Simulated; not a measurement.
# CBrClF radical: geometry optimisation

The task: find the minimum of CBrClF radical nearest to the start.

Computed with an electronic-structure code. Level: UKS PBE0-D4/def2-TZVP.

### 1 The starting structure

SMILES `F[C](Cl)Br`, 4 atoms, charge 0, spin multiplicity 2.

Atoms are counted from 1 here; the program's logs count them from 0.

Bond lengths: F1–C2 1.328 Å, C2–Cl3 1.736 Å, C2–Br4 1.911 Å. Angles: F1–C2–Cl3 113.3°, F1–C2–Br4 113.4°, Cl3–C2–Br4 116.8°.

Coordinates:

```xyz
4

F     1.2850   -0.0317    0.5658
C    -0.0048    0.1090    0.2839
Cl   -0.8892   -1.3841    0.3453
Br   -0.3355    1.2465   -1.2153
```

### 2 Relaxation

File input.yaml:

```yaml
crystal:
  periodic: [false, false, false]
  atoms:
    - { symbol: F, position_ang: [1.285028, -0.031697, 0.565808] }
    - { symbol: C, position_ang: [-0.004797, 0.109018, 0.283909] }
    - { symbol: Cl, position_ang: [-0.889206, -1.384124, 0.345318] }
    - { symbol: Br, position_ang: [-0.335525, 1.246503, -1.215335] }
magnetization:
  spin_polarized: true
  initial_magnetization: 1
basis:
  gaussian: { orbitals: def2-TZVP }
hamiltonian:
  xc: pbe0
  dispersion: d4
output:
  forces: true
relax:
  f_tol: 0.003
  max_steps: 120
```

On the command line:

```sh
$ dft run input.yaml --threads 1 --pin off --max-ram 2560MiB --backend cpu --events-out ev --progress --plain --runs-dir out
```

The program printed, shortened:

```text
Warning: RAYON_NUM_THREADS=1 ignored (pool sized by the plan → 1); use --threads N
[...]
Functional definition: PBE0
[...]
1017 factors; their error is unknown
[...]
mean field -86306.91612670 eV, -3171.7206667274 hartree, gradient 3.0e-5 eV, S^2 0.754586; 0 other end points of the search recorded, 0 dependent functions left out
[...]
reference -86306.91614864 eV, -3171.7206675337 hartree; 34, 33 occupied and 113, 114 virtual orbitals, 1017 factors
relax step   1: F+E_penalty+E_count = -86307.00263881 eV  Δ(F+E_penalty+E_count) = +0.000e0 eV  max|allowed force component| = 5.913e-1 eV/Å  Δτ_max = 0.0000 Å  (32 SCF iters, accepted)
[...]
relax step   7: F+E_penalty+E_count = -86307.02566050 eV  Δ(F+E_penalty+E_count) = -1.115e-5 eV  max|allowed force component| = 3.856e-3 eV/Å  Δτ_max = 0.0011 Å  (36 SCF iters, accepted)
[...]
relax step   8: F+E_penalty+E_count = -86307.02566294 eV  Δ(F+E_penalty+E_count) = -2.441e-6 eV  max|allowed force component| = 1.034e-3 eV/Å  Δτ_max = 0.0004 Å  (38 SCF iters, accepted)
1017 factors; their error is unknown
mean field -86306.93872470 eV, -3171.7214971885 hartree, gradient 1.7e-5 eV, S^2 0.754476; 1 other end points of the search recorded, 0 dependent functions left out
[...]
reference -86306.93874655 eV, -3171.7214979915 hartree; 34, 33 occupied and 113, 114 virtual orbitals, 1017 factors
Total energy: -86307.02568480 eV, -3171.7246929131 hartree
Atom 0 at     1.270132    -0.029980     0.561945 Å, force    -0.000250     0.000402    -0.000867 eV/Å
Atom 1 at    -0.008775     0.100918     0.267596 Å, force    -0.001023    -0.000275     0.000292 eV/Å
Atom 2 at    -0.876352    -1.365651     0.346898 Å, force     0.000239    -0.000549     0.000503 eV/Å
Atom 3 at    -0.329504     1.234414    -1.196739 Å, force     0.001034     0.000422     0.000072 eV/Å
Dipole moment:    -0.069963    -0.014898    -0.048557 e Å
```

It took 91 s on 1 thread of Arm Neoverse V2, shared host; peak memory 0.41 GiB.

The steps of the relaxation:

| step | energy from step 1 (eV) | largest force component (eV/Å) |
| --- | --- | --- |
| 1 | 0.0000 | 0.5913 |
| 2 | -0.0171 | 0.3260 |
| 3 | -0.0220 | 0.1686 |
| 4 | -0.0230 | 0.0510 |
| 5 | -0.0230 | 0.0181 |
| 6 | -0.0230 | 0.0251 |
| 7 | -0.0230 | 0.0039 |
| 8 | -0.0230 | 0.0010 |

Bonds that changed most:

| bond | before (Å) | after (Å) | change (Å) |
| --- | --- | --- | --- |
| C2–Br4 | 1.911 | 1.879 | -0.031 |
| C2–Cl3 | 1.736 | 1.706 | -0.031 |
| F1–C2 | 1.328 | 1.319 | -0.009 |

### 3 Results

| quantity | value |
| --- | --- |
| energy gained | 0.0230 eV |
| root mean square move | 0.020 Å |
| dipole moment | 0.42 D |

In words: Bond lengths: F1–C2 1.319 Å, C2–Cl3 1.706 Å, C2–Br4 1.879 Å. Angles: F1–C2–Cl3 113.4°, F1–C2–Br4 113.5°, Cl3–C2–Br4 117.9°. No frequencies were computed here.
